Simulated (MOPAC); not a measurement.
**PM7 run of C4H7Cl3Si2 (SMILES C=C[SiH](Cl)/C=C\[SiH](Cl)Cl)**

What is the vertical ionisation energy of C4H7Cl3Si2 at PM7? 

The results are computed with MOPAC 23.2.5.

9 further runs of the same task are left out: 3 that didn't finish, 6 set aside as unsound or not needed.

### Step 1. The system as given

The species is C4H7Cl3Si2 (16 atoms), meant as a singlet with charge 0. As SMILES, `C=C[SiH](Cl)/C=C\[SiH](Cl)Cl`. The shape was relaxed beforehand at PM7. This is one conformer, not always the lowest.

Bond lengths: C1–C2 1.333 Å, C2–Si3 1.814 Å, Si3–Cl4 2.031 Å, Si3–C5 1.835 Å, C5–C6 1.337 Å, C6–Si7 1.824 Å, Si7–Cl8 2.017 Å, Si7–Cl9 2.024 Å, C1–H10 1.088 Å, C1–H11 1.084 Å, C2–H12 1.107 Å, Si3–H13 1.461 Å, C5–H14 1.112 Å, C6–H15 1.115 Å, Si7–H16 1.464 Å. Some angles: C1–C2–Si3 125.8°, C2–Si3–Cl4 109.0°, C2–Si3–C5 112.8°, Cl4–Si3–C5 108.4°, Si3–C5–C6 128.2°, C5–C6–Si7 129.5°, C6–Si7–Cl8 110.5°, C6–Si7–Cl9 107.4°, Cl8–Si7–Cl9 107.9°, C1–C2–H12 120.0°.

### Step 2. Vibrational wavenumbers at PM7

The input, job.mop:

```
THERMO(200,600,200) FORCE PM7 AUX(PRECISION=6) THREADS=1
C4H7Cl3Si2 charge 0

C     -0.968076 1    -1.422988 1     1.482713 1
C     -1.696250 1    -0.568242 1     0.763763 1
Si    -1.140798 1     1.047252 1     0.152933 1
Cl    -1.370249 1     1.104721 1    -1.864343 1
C      0.619369 1     1.388858 1     0.544430 1
C      1.708167 1     0.978024 1    -0.113428 1
Si     1.845766 1    -0.145371 1    -1.544177 1
Cl     0.509064 1    -1.648153 1    -1.392243 1
Cl     3.700624 1    -0.954660 1    -1.500725 1
H     -1.344982 1    -2.397541 1     1.784226 1
H      0.044239 1    -1.273021 1     1.841520 1
H     -2.725432 1    -0.838859 1     0.458412 1
H     -1.961383 1     2.090055 1     0.764791 1
H      0.755537 1     2.037239 1     1.437057 1
H      2.704102 1     1.322565 1     0.250774 1
H      1.673980 1     0.601177 1    -2.791587 1
```

Command:

```bash
$ mopac job.mop
```

job.out:

```text
MOPAC v23.2.5
PM7 CALCULATION RESULTS
[...]
           Empirical Formula: C4 H7 Si2 Cl3  =    16 atoms
      MOLECULAR POINT GROUP   :   C1
[...]
 DIPOLE           X         Y         Z       TOTAL
 POINT-CHG.     0.437     0.726    -3.396     3.500
 HYBRID        -0.991    -0.160     0.249     1.035
 SUM           -0.554     0.566    -3.147     3.245
          GRADIENT NORM =   0.13233
[...]
          ZERO POINT ENERGY      59.183 KCAL/MOL
[...]
 FREQUENCY            29.79         C  1 -- Si 3         +19.9% (999.0%)      0.7%
[...]
 FREQUENCY            65.90         C  2 -- Si 3         +21.5% (410.9%)      0.6%
[...]
 FREQUENCY          2681.09         C  2 -- H 12         +45.2% ( 69.2%)     99.6%
[...]
 FREQUENCY          2685.42         C  5 -- H 14         +75.6% ( 87.5%)     99.8%
[...]
 FREQUENCY          2707.57         C  2 -- H 12         +50.3% ( 72.1%)     99.9%
[...]
 FREQUENCY          2768.73         C  1 -- H 11         +50.2% ( 70.8%)     95.4%
[...]
   TEMP. (K)   PARTITION FUNCTION   H.O.F.    ENTHALPY  HEAT CAPACITY ENTROPY
                                   KCAL/MOL   CAL/MOLE    CAL/K/MOL  CAL/K/MOL
 298.00  VIB.     0.3305D+05                  6073.9578    36.5864    41.0610
         ROT.     0.1699D+07                   888.2803     2.9808    31.4878
         INT.     0.5614D+11                  6962.2381    39.5672    72.5488
         TRA.     0.3104D+28                  1480.4672     4.9680    42.0337
         TOT.                     -105.835    8442.7052    44.5353   114.5826
 200.00  VIB.     0.1000D+04                  2951.3074    26.8307    28.4841
         ROT.     0.9339D+06                   596.1613     2.9808    30.2991
[...]
           FORCE CONSTANT IN CARTESIAN COORDINATES (Millidynes/A)
    ATOM   CHEMICAL       X               Y               Z
   NUMBER   SYMBOL  FORCE CONSTANT  FORCE CONSTANT  FORCE CONSTANT
      1       C       14.605106        6.224386        2.278068
      2       C       14.119883        5.401281        1.933635
      3      Si        4.448421        4.498139        4.774439
      4      Cl        1.387968        0.210992        2.029452
      5       C        3.976999        6.024696       10.508800
      6       C        3.890047        6.073187       10.431870
      7      Si        4.445426        4.309877        4.220665
      8      Cl        0.316634        3.197754        0.279175
      9      Cl        1.970617        0.825632        0.842595
     10       H        1.884973        3.047286        0.368390
[...]
 * JOB ENDED NORMALLY *
[...]
```

It took 1.8 s on 1 thread of Arm Neoverse V1, shared host.

### Step 3. The doublet cation: a single-point energy at PM7

The input, c4h7cl3si2.mop:

```
PM7 DOUBLET 1SCF DISP CHARGE=1 AUX(PRECISION=9) THREADS=1
energy of C4H7Cl3Si2

C     -0.968076 1    -1.422988 1     1.482713 1
C     -1.696250 1    -0.568242 1     0.763763 1
Si    -1.140798 1     1.047252 1     0.152933 1
Cl    -1.370249 1     1.104721 1    -1.864343 1
C      0.619369 1     1.388858 1     0.544430 1
C      1.708167 1     0.978024 1    -0.113428 1
Si     1.845766 1    -0.145371 1    -1.544177 1
Cl     0.509064 1    -1.648153 1    -1.392243 1
Cl     3.700624 1    -0.954660 1    -1.500725 1
H     -1.344982 1    -2.397541 1     1.784226 1
H      0.044239 1    -1.273021 1     1.841520 1
H     -2.725432 1    -0.838859 1     0.458412 1
H     -1.961383 1     2.090055 1     0.764791 1
H      0.755537 1     2.037239 1     1.437057 1
H      2.704102 1     1.322565 1     0.250774 1
H      1.673980 1     0.601177 1    -2.791587 1
```

Command:

```bash
$ mopac c4h7cl3si2.mop
```

c4h7cl3si2.out:

```text
MOPAC v23.2.5
PM7 CALCULATION RESULTS
[...]
           Empirical Formula: C4 H7 Si2 Cl3  =    16 atoms
      MOLECULAR POINT GROUP   :   C1
[...]
     SCF FIELD WAS ACHIEVED
[...]
                              SUM =        135.79517 KCAL/MOL = FINAL HEAT OF FORMATION
          TOTAL ENERGY            =      -1582.59546 EV
          ELECTRONIC ENERGY       =      -6783.80677 EV
          CORE-CORE REPULSION     =       5201.21132 EV
          COSMO AREA              =        203.53 SQUARE ANGSTROMS
          COSMO VOLUME            =        229.03 CUBIC ANGSTROMS
          IONIZATION POTENTIAL    =         14.930535 EV
          ALPHA SOMO LUMO (EV)    =        -14.972 -6.189
          BETA  SOMO LUMO (EV)    =        -14.931 -9.867
          NO. OF ALPHA ELECTRONS  =         26
          NO. OF BETA  ELECTRONS  =         25
          MOLECULAR WEIGHT        =        217.6293         POINT GROUP:  C1
[...]
              NET ATOMIC CHARGES AND DIPOLE CONTRIBUTIONS
  ATOM NO.   TYPE          CHARGE      No. of ELECS.   s-Pop       p-Pop       d-Pop
    1          C          -0.165107        4.1651     1.10534     3.05976
    2          C          -0.284210        4.2842     1.09364     3.19057
    3         Si           0.270458        3.7295     0.85136     2.66148     0.21670
    4         Cl          -0.098513        7.0985     1.98163     5.11295     0.00393
    5          C          -0.097962        4.0980     1.14980     2.94816
    6          C          -0.142606        4.1426     1.14509     2.99752
    7         Si           0.289006        3.7110     0.86330     2.62749     0.22021
    8         Cl          -0.071665        7.0717     1.98139     5.08573     0.00455
    9         Cl          -0.043043        7.0430     1.98192     5.05836     0.00276
   10          H           0.184120        0.8159     0.81588
   11          H           0.144934        0.8551     0.85507
   12          H           0.223662        0.7763     0.77634
[...]
 DIPOLE           X         Y         Z       TOTAL
 POINT-CHG.     0.001     4.414     5.016     6.682
 HYBRID         0.796    -0.270     0.712     1.102
 SUM            0.797     4.144     5.729     7.115
[...]
                    (S**2)  =    0.762223
[...]
 * JOB ENDED NORMALLY *
[...]
```

Run time: 0.1 s. Hardware: 1 thread of Arm Neoverse V1, shared host.

### Step 4. Outcome

At PM7:

| quantity | value |
| --- | --- |
| run 2, PM7: heat of formation | -105.8 kcal/mol |
| run 2, PM7: lowest harmonic wavenumber | 30 cm⁻¹ |
| run 2, PM7: highest harmonic wavenumber | 2769 cm⁻¹ |
| run 2, PM7: zero-point energy | 247.6 kJ/mol |
| doublet cation: total energy | -58.15931 Eh |
| doublet cation: HOMO energy (over α and β) | -14.93 eV |
| doublet cation: LUMO energy (over α and β) | -9.87 eV |
| doublet cation: dispersion energy | -9.51 kJ/mol |
| doublet cation: heat of formation | 135.8 kcal/mol |
| doublet cation: ⟨S²⟩ | 0.762 |
| vertical ionisation energy (to the doublet cation) | 10.478 eV |

What this shows: Removing an electron at fixed nuclei costs 10.48 eV (242 kcal/mol). All 42 modes (run 2, PM7) are real, though the softest (30 cm⁻¹) is within numerical noise.
